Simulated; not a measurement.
**ZrSeS: further runs on a relaxed guess**

The task, for ZrSeS: compute bands, density of states and charges, tighten the relaxation, test it by its phonons and locate the band edges and the effective masses.

Computed with an electronic-structure code (DFT PBE, scalar-relativistic, plane waves, PAW, unless a step's input says otherwise).

2 further runs of the same task are left out: 2 that didn't finish.

**1. Starting point**

The structure is trigonal, space group P3m1 (No. 156). The conventional cell has a = 3.640 Å, b = 3.640 Å, c = 31.030 Å, α = 90.00°, β = 90.00°, γ = 120.00°. Zr (site symmetry 3m) is surrounded by 3 S at 2.58 Å and 3 Se at 2.74 Å. Se (site symmetry 3m) is surrounded by 3 Zr at 2.74 Å. S (site symmetry 3m) has 3 Zr at 2.58 Å as nearest neighbours.

Structure file:

```cif
data_structure
_symmetry_space_group_name_H-M 'P 1'
_symmetry_Int_Tables_number 1
_cell_length_a 3.6399
_cell_length_b 3.6399
_cell_length_c 31.0295
_cell_angle_alpha 90.000
_cell_angle_beta 90.000
_cell_angle_gamma 120.000
_cell_volume 356.03
loop_
_atom_site_label
_atom_site_type_symbol
_atom_site_fract_x
_atom_site_fract_y
_atom_site_fract_z
_atom_site_occupancy
Zr1 Zr 0.00000 0.00000 0.28637 1
Se1 Se 0.33333 0.66667 0.34288 1
S1 S 0.33333 0.66667 0.23799 1
```

The cell was relaxed beforehand at this level, from a generated guess; it is a trial structure. At a tolerance of 0.02 Å it has layer group p3m1 (No. 69); it has 3.82 Å²/atom, an uncorrected energy of -1.30 eV/atom over the elements.

Only a and b are periodic; c spans vacuum, so the box's volume, pressure and space group aren't properties of the sheet.

**2. Electronic structure at the relaxed geometry**

input.yaml reads:

```yaml
crystal:
  lattice:
    - [3.6398959743, -3.102e-07, 0.0]
    - [-1.8199477185, 3.1522425359, 0.0]
    - [0.0, 0.0, 31.02952216]
  atoms:
    - { symbol: Zr, position: [0.0, 0.0, 0.2863669785] }
    - { symbol: Se, position: [0.3333333333, 0.6666666667, 0.3428776969] }
    - { symbol: S, position: [0.3333333333, 0.6666666667, 0.2379939452] }
  periodic: [true, true, false]
basis:
  ecutwfc: 420
kpoints:
  mp_grid: { grid: [12, 12, 1] }
  band_path:
    path:
      - [0.0, 0.0, 0.0]
      - [0.5, 0.0, 0.0]
      - [0.33333333, 0.33333333, 0.0]
      - [0.0, 0.0, 0.0]
    npoints: 14
hamiltonian:
  xc: pbe
scf:
  occupations: { method: gaussian, width: 0.02 }
  n_extra_bands: 7
output:
  forces: true
  stress: true
  eigenvalues: true
  populations: true
  dos: { projected: true, de: 0.02, nscf_kmesh: { grid: [18, 18, 1] } }
  bader: true
  write_density: true
  write_potential: true
  elf: true
  volumetric_format: npy
```

On the command line:

```
dft run input.yaml --threads 1 --pin off --max-ram 2048MiB --backend cpu --events-out ev --progress --plain --runs-dir out
```

Log:

```text
Warning: RAYON_NUM_THREADS=1 ignored (pool sized by the plan → 1); use --threads N
scf.n_extra_bands = 7 over 17 filled bands (N_el = 34.0): the run solves 24 bands
Engine: dft, aarch64-unknown-linux-gnu
Pseudopotentials: kind: paw
Pseudopotential: Zr, paw, valence charge 12, recommended cutoff 420 eV (normal), Zr.paw
Pseudopotential: Se, paw, valence charge 16, recommended cutoff 420 eV (normal), Se.paw
Pseudopotential: S, paw, valence charge 6, recommended cutoff 420 eV (normal), S.paw
Functional definition: PBE
  parameter kappa = 0.804
  parameter beta = 0.06672455060314922
  exchange = pbe_x(kappa = kappa, mu = beta*pi^2/3)
  correlation = pbe_c(beta = beta)
Crystal: 3 atoms, lattice volume = 356.028 Å³
Basis set: ecut = 420 eV, 6835 PW (Γ), exchange–correlation on 50×50×432 points (8 copies of the dense FFT grid, shifted against one another)
Bands: 24, of which v1, the nominal top of the filled ones, is band 17 counted from 1 (16 counted from 0)
Symmetry: 6 space group operations
Space group: P3m1 (ITA 156), of the structure as read, at distance tolerance 7.1e-5 Å
k-points: 19 of 144 (time reversal used)
Non-local potential: Zr, projectors of the file, l = 0: 3, l = 1: 2, l = 2: 2, l = 3: 2
Non-local potential: Se, projectors of the file, l = 0: 2, l = 1: 2, l = 2: 3, l = 3: 1
Non-local potential: S, projectors of the file, l = 0: 2, l = 1: 2, l = 2: 2
PAW form: soft (Blöchl's): semilocal exchange-correlation on the pseudo side does not see the compensation charge
PAW one-centre angular grid: Zr, 590 points (default); XC on 64 Gauss nodes
PAW one-centre angular grid: Se, 590 points (default); XC on 64 Gauss nodes
PAW one-centre angular grid: S, 110 points (default); XC on 64 Gauss nodes
Initial density: superposition of atomic densities (neutral atoms: chi_scale 0, normalization atom), corrected by the library's trained network
Initial wavefunctions: pseudopotential atomic-orbital guess
Functional: x = pbe(κ = 0.804, μ = 0.2195149727645171), c = pbe(β = 0.06672455060314922)
SCF iter   1: F=—  HF=-10558.870795 eV  |F-HF|=—  |Δ(HF+E_count)|=         —  Δρ=2.23e-3  dr2=7.41e-2  ethr=1.77e-3  ⟨swp⟩=12.7  Hψ=3318  notcnv=0  defer=2
preconditioner: auto → Resta (q_TF=auto, 1.845 Å⁻¹)  ε∞=1.8  [insulator: Δε(μ)=1.004 eV  Ē_g=8.908 eV  σ=0.020 eV  W_gap=1.00  n_scr=18 (ndim 8)  ℏωp=7.9 eV  f_vac=0.774  D(μ)=0.00/eV (n_scr^D=0)  ε∞_Penn≈1.8  vacuum switching on, ρ_ref=5.8e-3 e/Å³]
SCF iter   2: F=—  HF=-10558.900589 eV  |F-HF|=—  |Δ(HF+E_count)|=   2.98e-2  Δρ=3.20e-3  dr2=3.69e-1  ethr=2.18e-4  ⟨swp⟩=4.4  Hψ=1091  notcnv=0  defer=36  recentre
SCF iter   3: F=—  HF=-10558.869010 eV  |F-HF|=—  |Δ(HF+E_count)|=   3.16e-2  Δρ=1.39e-3  dr2=1.35e-2  ethr=2.18e-4  ⟨swp⟩=3.5  Hψ=736  notcnv=0  defer=36
SCF iter   4: F=—  HF=-10558.871714 eV  |F-HF|=—  |Δ(HF+E_count)|=   2.70e-3  Δρ=5.39e-4  dr2=1.91e-3  ethr=3.98e-5  ⟨swp⟩=3.0  Hψ=910  notcnv=0  defer=35
SCF iter   5: F=—  HF=-10558.872278 eV  |F-HF|=—  |Δ(HF+E_count)|=   5.64e-4  Δρ=1.40e-4  dr2=1.59e-4  ethr=5.61e-6  ⟨swp⟩=3.0  Hψ=787  notcnv=0  defer=35
SCF iter   6: F=—  HF=-10558.872275 eV  |F-HF|=—  |Δ(HF+E_count)|=   2.57e-6  Δρ=4.81e-5  dr2=1.04e-5  ethr=4.68e-7  ⟨swp⟩=3.2  Hψ=815  notcnv=0  defer=35
SCF iter   7: F=—  HF=-10558.872319 eV  |F-HF|=—  |Δ(HF+E_count)|=   4.35e-5  Δρ=1.64e-5  dr2=1.62e-6  ethr=3.06e-8  ⟨swp⟩=3.3  Hψ=805  notcnv=0  defer=35
SCF iter   8: F=—  HF=-10558.872320 eV  |F-HF|=—  |Δ(HF+E_count)|=   1.41e-6  Δρ=4.55e-6  dr2=1.56e-7  ethr=4.77e-9  ⟨swp⟩=3.3  Hψ=897  notcnv=0  defer=35
SCF iter   9: F=-10558.872320 eV  HF=-10558.872320 eV  |F-HF|=2.55e-8  |Δ(HF+E_count)|=   1.10e-7  Δρ=1.25e-6  dr2=3.09e-9  ethr=2.94e-10  ⟨swp⟩=26.3  Hψ=4587  notcnv=0
SCF 1 converged in 9 iterations: F = -10558.872320 eV  dr2 = 3.09e-9
NSCF: frozen V_eff on 43 k-points
NSCF: frozen V_eff on 37 k-points
WARN: The input density's exchange-correlation potential varies sharply where the density is thin. Do not read a vacuum level from v_tot or v_xc, or from such a field of the output density. On a cell that repeats whose density bears no net charge and no dipole along the vacuum's axis use v_es (v_loc + v_h of the components); under efield.dipole_correction with no amplitude use v_es + v_field, which holds any external_charges[].barrier, or the levels of the report's work_function block, which leave it out; under a non-zero efield.amplitude the vacuum is tilted and has no level; on a cell that repeats and bears such a dipole with no correction it is tilted too, and efield.dipole_correction with no amplitude gives each side of its ramp a level where efield: is served; in a cell that repeats whose density bears a net charge (total_charge, or a fill off its count) it is curved and has none; of a slab under crystal.periodic whose density bears no net charge use v_es, which has a level on each side, short of where the two are joined; of another it falls or rises all the way out and has none; of a slab beside external_charges read slab_vacuum_level instead, which it has where they leave it neutral. The grid or the basis barely resolves most such structure, and the values can differ between equally converged runs; as a rule a tighter scf.convergence.dr2_threshold does not remove it. Where the density itself ripples (under the LDA too) a higher basis.ecutwfc lessens it. The files hold the spikes' plane waves up to the density's cutoff. Files: v_tot and the like, and their columns of v_z.tsv (output.write_potential); v_xc and the like, and their columns of v_comp_z.tsv (output.write_potential_components); where files of the output density stand in their place, no point of their own thin density is over the threshold below, and this is of outcome.potential() and, of a run that writes arrays (npy), the arrays of these names. Measured: with its Gaussian average of σ = 0.25 Å subtracted twice, the exchange-correlation potential is over 0.1 eV at 1 of the grid points where the equally averaged density (valence and model cores) is under 1e-3 e/Å³, and 0.127 eV at the most among them, at an averaged density of -1.2e-9 e/Å³ (the average of a rippling density can be negative). See output.write_potential in the manual, Limitations
SCF converged after 9 iterations
Free energy (F): -10558.872320 eV
Harris-Foulkes:  -10558.872320 eV  (|F-HF|=2.55e-8)
Internal energy: -10558.872320 eV  (E = F + TS)
E sigma→0 (E₀):  -10558.872320 eV
Fermi energy:    -6.091300 eV
--- Per-component energies (eV) ---
  E_band       = -1007.346449
  E_kinetic    = 557.794007
  E_local      = -60070.254967  (includes V_loc(G=0)·N_el)
  E_nonlocal   = -488.875518
  E_hartree    = 29618.209121
  E_xc         = -363.446023
  E_vxc        = -377.017187  (∫ρ·V_xc dr)
  E_paw        = -5464.943239  (= ΣΔE_a)
  E_vpaw       = 134.590082  (= ΣTr[D̂ρ^β])
  E_aug_tail   = -0.000560  (compensation charges beyond the density's cutoff)
  E_ewald      = 25652.644860
  E_smearing   = -0.000000  (= −TS)
  E_closure    = 0.000000  (closes the sum)
  Σ components = -10558.872320   (vs F -10558.872320, Δ=0.00e0)
--- Forces (eV/Å), atoms counted from 1 ---
  atom   1  Zr    -0.00000000    -0.00000000    -0.00033233
  atom   2  Se     0.00000000    -0.00000000    -0.00111256
  atom   3  S      0.00000000    -0.00000000     0.00143625
  max |Σ_I F_I| component: 8.64e-6 eV/Å
--- 2D stress c σ (N/m, compression-positive) ---
       -0.003269      -0.000000       0.000000
       -0.000000      -0.003269       0.000000
        0.000000       0.000000       0.000000
  P = ½ c Tr σ = -0.0033 N/m
--- Band table (eV; the first three rows and the last of 19) ---
  k-point 0: bands = ["-55.1837", "-52.5603", "-52.5603", "-52.5282", "-52.5282", "-52.5153", "-33.1861", "-33.1305", "-33.1305", "-18.9065", "-17.8636", "-10.2899", "-8.2399", "-8.2399", "-6.9161", "-6.7091", "-6.7091", "-4.2514", "-2.8984", "-2.8984", "-2.7052", "-2.7052", "-1.9165", "-0.3712"]
  k-point 1: bands = ["-55.1824", "-52.5603", "-52.5602", "-52.5282", "-52.5282", "-52.5153", "-33.1821", "-33.1486", "-33.1345", "-18.8450", "-17.8470", "-10.2052", "-8.4437", "-8.2092", "-7.1716", "-6.7965", "-6.6339", "-4.3962", "-3.0121", "-2.8278", "-2.7411", "-2.6672", "-1.5226", "-0.2451"]
  k-point 2: bands = ["-55.1788", "-52.5602", "-52.5600", "-52.5283", "-52.5282", "-52.5152", "-33.1985", "-33.1704", "-33.1453", "-18.6741", "-17.8001", "-9.9805", "-8.8974", "-8.1561", "-7.6905", "-6.9656", "-6.6358", "-4.8055", "-3.0842", "-2.9094", "-2.6760", "-2.3028", "-0.6717", "0.0816"]
  k-point 18: bands = ["-55.1614", "-52.5596", "-52.5593", "-52.5285", "-52.5278", "-52.5147", "-33.3368", "-33.2890", "-33.1171", "-17.8286", "-17.4738", "-9.9242", "-9.4259", "-8.9503", "-8.8927", "-8.0105", "-7.0983", "-5.0215", "-3.6360", "-1.7475", "-1.7102", "-1.1551", "0.8422", "1.4566"]
--- Löwdin populations: 3 sites ---
  site symbol       q [e]
     0     Zr     11.2615
     1     Se     16.2692
     2      S      6.3199
  spilling = 0.004396 (of n_electrons = 34.000000)
--- Bader charges: 3 sites ---
  site symbol  charge [e]  shift [e]
     0     Zr      1.8990     0.0009
     1     Se     -0.8800     0.0003
     2      S     -1.0191     0.0006
  estimated error of the sums over rays = 6.8e-4 e
```

Wall time 79 s (1 thread of Arm Neoverse V2, shared host); peak memory 0.6 GiB.

Per atom:

```csv
atom,Löwdin electrons,Bader charge (e),Bader volume (Å³)
Zr1,11.26,+1.90,13.9
Se2,16.27,-0.88,33.6
S3,6.32,-1.02,30.5
```

bands.tsv at the labelled points (eV, zero at the valence-band top; the bands nearest the gap):

```tsv
point	band 14	band 15	band 16	band 17	band 18	band 19	band 20	band 21
Γ	-1.71	-0.38	-0.18	-0.18	2.28	3.63	3.63	3.83
M	-2.51	-1.91	-0.38	-0.36	0.95	3.76	4.04	4.60
K	-2.42	-2.36	-1.48	-0.57	1.51	2.90	4.79	4.82
Γ	-1.71	-0.38	-0.18	-0.18	2.28	3.63	3.63	3.83
```

Highest filled and lowest empty level along the path:

```
distance (1/Å)  highest filled (eV)  lowest empty (eV)
          0.00                -0.18               2.28
          0.28                -0.09               1.86
          0.57                -0.25               1.08
          0.85                -0.37               0.91
          1.08                -0.37               0.98
          1.24                -0.41               1.15
          1.41                -0.50               1.36
          1.57                -0.57               1.51
          1.90                -0.30               1.07
          2.23                -0.02               1.28
          2.56                -0.09               2.14
```

Counts of states by energy window (eV from the valence-band top), total and by projection:

```csv
from,to,total,Zr 4d,Se 4p,S 3p
-3,-2,3.18,0.65,0.98,1.26
-2,-1,2.94,0.65,0.88,1.33
-1,0,3.58,0.58,2.04,0.85
0,1,0.51,0.38,0.03,0.06
1,2,1.40,1.10,0.09,0.15
2,3,0.12,0.09,0.01,0.02
3,4,3.79,2.66,0.59,0.31
4,5,2.88,1.83,0.30,0.41
5,6,1.53,0.75,0.28,0.24
```

Below -3 eV lie 24 or so more states.

Density in a lattice plane of the grid's cell (edges 3.64 and 31.03 Å, at 0.667 of the third edge), which holds Se and S.

Values in e/Å³, 12 rows by 6 columns:
```
 0.00  0.00  0.00  0.00  0.00  0.00
 0.00  0.00  0.00  0.00  0.00  0.00
 0.00  0.00  0.00  0.00  0.00  0.00
 0.00  0.00  0.00  0.00  0.00  0.00
 0.00  0.00  0.00  0.00  0.00  0.00
 0.00  0.00  0.00  0.00  0.00  0.00
 0.00  0.00  0.00  0.00  0.00  0.00
 0.30  2.13 18.00  2.26  0.31  0.11
 0.29  1.05  0.89  1.04  0.30  0.12
 0.00  0.00  0.00  0.00  0.00  0.00
 0.00  0.00  0.00  0.00  0.00  0.00
 0.00  0.00  0.00  0.00  0.00  0.00
```
Columns run along the first of these edges and rows up along the second, over one cell in 6 and 12 even steps from the bottom left corner. Atoms in the plane (fractional): Se at (0.33, 0.34), S at (0.33, 0.24).

ELF in the same plane.

Values, 12 rows by 6 columns:
```
0.00 0.00 0.00 0.00 0.00 0.00
0.00 0.00 0.00 0.00 0.00 0.00
0.00 0.00 0.00 0.00 0.00 0.00
0.00 0.00 0.00 0.00 0.00 0.00
0.00 0.00 0.00 0.00 0.00 0.00
0.00 0.00 0.00 0.00 0.00 0.00
0.03 0.23 0.34 0.23 0.03 0.00
0.69 0.72 0.26 0.71 0.68 0.16
0.64 0.82 0.29 0.82 0.63 0.10
0.02 0.19 0.30 0.19 0.03 0.00
0.00 0.00 0.00 0.00 0.00 0.00
0.00 0.00 0.00 0.00 0.00 0.00
```
Columns run along the first of these edges and rows up along the second, over one cell in 6 and 12 even steps from the bottom left corner. Atoms in the plane (fractional): Se at (0.33, 0.34), S at (0.33, 0.24).

Both are smooth fields of the valence electrons: close to the nuclei they are not physical.

The highest ELF values outside the cores: 0.93 beside S, off the lines to its neighbours, 0.8 Å from S; 0.89 beside Se, off the lines to its neighbours, 0.9 Å from Se; 0.87 on the S–Zr line, 0.9 Å from S.

**3. Variant: occupations.method methfessel_paxton, occupations.width 0.01**

input.yaml reads:

```yaml
crystal:
  lattice:
    - [3.6398959743, -3.102e-07, 0.0]
    - [-1.8199477185, 3.1522425359, 0.0]
    - [0.0, 0.0, 31.02952216]
  atoms:
    - { symbol: Zr, position: [0.0, 0.0, 0.2863669785] }
    - { symbol: Se, position: [0.3333333333, 0.6666666667, 0.3428776969] }
    - { symbol: S, position: [0.3333333333, 0.6666666667, 0.2379939452] }
  periodic: [true, true, false]
basis:
  ecutwfc: 420
kpoints:
  mp_grid: { grid: [12, 12, 1] }
hamiltonian:
  xc: pbe
scf:
  occupations: { method: methfessel_paxton, width: 0.01 }
output:
  forces: true
  eigenvalues: true
  stress: true
```

On the command line:

```
dft run input.yaml --threads 1 --pin off --max-ram 2048MiB --backend cpu --events-out ev --progress --plain --runs-dir out
```

Log, cut to the lines that bear on the results:

```text
Warning: RAYON_NUM_THREADS=1 ignored (pool sized by the plan → 1); use --threads N
[...]
[... 5 set-up lines as earlier in the session ...]
[...]
Crystal: 3 atoms, lattice volume = 356.028 Å³
Basis set: ecut = 420 eV, 6835 PW (Γ), exchange–correlation on 50×50×432 points (8 copies of the dense FFT grid, shifted against one another)
Bands: 21, of which v1, the nominal top of the filled ones, is band 17 counted from 1 (16 counted from 0)
[... 2 set-up lines as earlier in the session ...]
k-points: 19 of 144 (time reversal used)
[...]
Free energy (F): -10558.872320 eV
[...]
E sigma→0 (E₀):  -10558.872320 eV
Fermi energy:    -6.091218 eV
Step filling:    the computed levels leave a gap of 0.9299 eV = 93.0 smearing widths at the electron count; against every level under it full and every level over it empty, smearing changes F+E_penalty+E_count by +0.00e0 meV and its σ→0 estimate by +0.00e0 meV
[...]
--- Forces (eV/Å), atoms counted from 1 ---
  atom   1  Zr    -0.00000000    -0.00000000    -0.00040057
  atom   2  Se     0.00000000    -0.00000000    -0.00102032
  atom   3  S      0.00000000    -0.00000000     0.00153475
[...]
--- 2D stress c σ (N/m, compression-positive) ---
       -0.002977      -0.000000       0.000000
       -0.000000      -0.002977       0.000000
        0.000000       0.000000       0.000000
  P = ½ c Tr σ = -0.0030 N/m
--- Band table (eV; the first three rows and the last of 19) ---
[... band rows left out ...]
[...]
```

Run time: 12 s. Hardware: 1 thread of Arm Neoverse V2, shared host; peak memory 0.51 GiB.

| run | ending | energy change | gap (eV) | force (eV/Å) | cycles | time |
| --- | --- | --- | --- | --- | --- | --- |
| step 2 | converged | 0 | 0.93 | 0.00 | 9 | 79 s |
| variant | converged | 0.0 meV/atom (σ→0) | 0.93 | 0.00 | 8 | 12 s |

Changing the smearing hardly moves the energy: 0.0 meV/atom.

**4. Tight relaxation for the response runs, on the response runs' mesh and smearing**

input.yaml reads:

```yaml
crystal:
  lattice:
    - [3.6398959743, -3.102e-07, 0.0]
    - [-1.8199477185, 3.1522425359, 0.0]
    - [0.0, 0.0, 31.02952216]
  atoms:
    - { symbol: Zr, position: [0.0, 0.0, 0.2863669785] }
    - { symbol: Se, position: [0.3333333333, 0.6666666667, 0.3428776969] }
    - { symbol: S, position: [0.3333333333, 0.6666666667, 0.2379939452] }
  periodic: [true, true, false]
basis:
  ecutwfc: 420
kpoints:
  mp_grid: { grid: [12, 12, 1] }
hamiltonian:
  xc: pbe
scf:
  occupations: { method: fixed }
output:
  forces: true
  stress: true
  eigenvalues: true
  write_density: true
  write_potential: true
  elf: true
  volumetric_format: npy
relax:
  adjacent_minimum: "off"
  f_tol: 0.001
  max_steps: 60
  cell: { stress_2d_tol: 0.005 }
```

On the command line:

```
dft run input.yaml --threads 1 --pin off --max-ram 2048MiB --backend cpu --events-out ev --progress --plain --runs-dir out
```

Log, cut to the lines that bear on the results:

```text
Warning: RAYON_NUM_THREADS=1 ignored (pool sized by the plan → 1); use --threads N
[...]
[... 5 set-up lines as earlier in the session ...]
[...]
Crystal: 3 atoms, lattice volume = 356.028 Å³
Basis set: ecut = 420 eV, 6835 PW (Γ), exchange–correlation on 50×50×432 points (8 copies of the dense FFT grid, shifted against one another)
Bands: 21, of which v1, the nominal top of the filled ones, is band 17 counted from 1 (16 counted from 0)
[... 2 set-up lines as earlier in the session ...]
k-points: 19 of 144 (time reversal used)
[...]
--- 2D stress c σ (N/m, compression-positive) ---
       -0.000366      -0.000000      -0.000000
       -0.000000      -0.000366       0.000000
       -0.000000       0.000000      -0.000000
  P = ½ c Tr σ = -0.0004 N/m
--- Band table (eV; the first three rows and the last of 19) ---
[... band rows left out ...]
[...]
--- Relaxed structure (3 steps of the walk, 2 accepted, 1 SCFs on fresh bases) ---
  F+E_penalty+E_count = -10558.87232035 eV   max|allowed force component| = 1.570e-4 eV/Å   (the final SCF, on the basis selected at the relaxed cell)
  cell:  # Å, volume = 356.0198 Å³
    - [3.6398561437083052, -3.1020175537588127e-7, -1.2633990411135342e-84]
    - [-1.8199278032115522, 3.1522080416731324, 2.538405438426472e-84]
    - [-1.0770270084148578e-83, 1.876891725844794e-83, 31.02952216]
  atoms:
    - { symbol: Zr, position: [1.1168289125665182e-22, -3.700737831379508e-17, 0.286366671921151] }
    - { symbol: Se, position: [0.33333333333333337, 0.6666666666666669, 0.3428751095909331] }
    - { symbol: S, position: [0.33333333333333337, 0.6666666666666669, 0.2379968390879159] }
```

It took 65 s on 1 thread of Arm Neoverse V2, shared host; peak memory 0.54 GiB.

Step by step:

| step | energy from step 1 (eV/cell) | largest force component (eV/Å) | area (Å²) |
| --- | --- | --- | --- |
| 1 | 0.0000 | 0.0015 | 11.474 |
| 2 | 0.0000 | 0.0027 | 11.474 |
| 3 | 0.0000 | 0.0002 | 11.474 |
| 4 | 0.0000 | 0.0002 | 11.474 |

Step 1 is the start. The plane-wave basis is chosen anew at step 4, where the geometry repeats and the energy can jump. Not accepted: step 2.

|  | before | after |
| --- | --- | --- |
| a (Å) | 3.640 | 3.640 |
| b (Å) | 3.640 | 3.640 |
| γ (°) | 120.0 | 120.0 |
| area (Å²/atom) | 3.82 | 3.82 |
| thickness between outermost nuclei (Å) | 3.25 | 3.25 |
| shortest distance (Å) | 2.582 | 2.582 |
| layer group | p3m1 (No. 69) | p3m1 (No. 69) |

Density in a lattice plane of the grid's cell (edges 3.64 and 31.03 Å, at 0.667 of the third edge), which holds Se and S.

Ten even steps from '0' (0.00 e/Å³) to '9' (24.79 e/Å³):
```
000000
000000
000000
000000
000000
000000
000000
000000
000000
000000
000000
000000
019100
000000
000000
000000
000000
000000
000000
000000
```
Columns run along the first of these edges and rows up along the second, over one cell in 6 and 20 even steps from the bottom left corner. Atoms in the plane (fractional): Se at (0.33, 0.34), S at (0.33, 0.24).

ELF in the same plane.

Ten even steps from '0' (0.00) to '9' (0.89):
```
000000
000000
000000
000000
000000
000000
000000
000000
000000
000000
000000
167610
783871
144411
793971
399930
000000
000000
000000
000000
```
Columns run along the first of these edges and rows up along the second, over one cell in 6 and 20 even steps from the bottom left corner. Atoms in the plane (fractional): Se at (0.33, 0.34), S at (0.33, 0.24).

Both are smooth fields of the valence electrons: close to the nuclei they are not physical.

Outside the cores ELF peaks at 0.93 beside S, off the lines to its neighbours, 0.8 Å from S; 0.89 beside Se, off the lines to its neighbours, 0.9 Å from Se; 0.87 on the S–Zr line, 0.9 Å from S.

(Continued in part 2 of 2.)
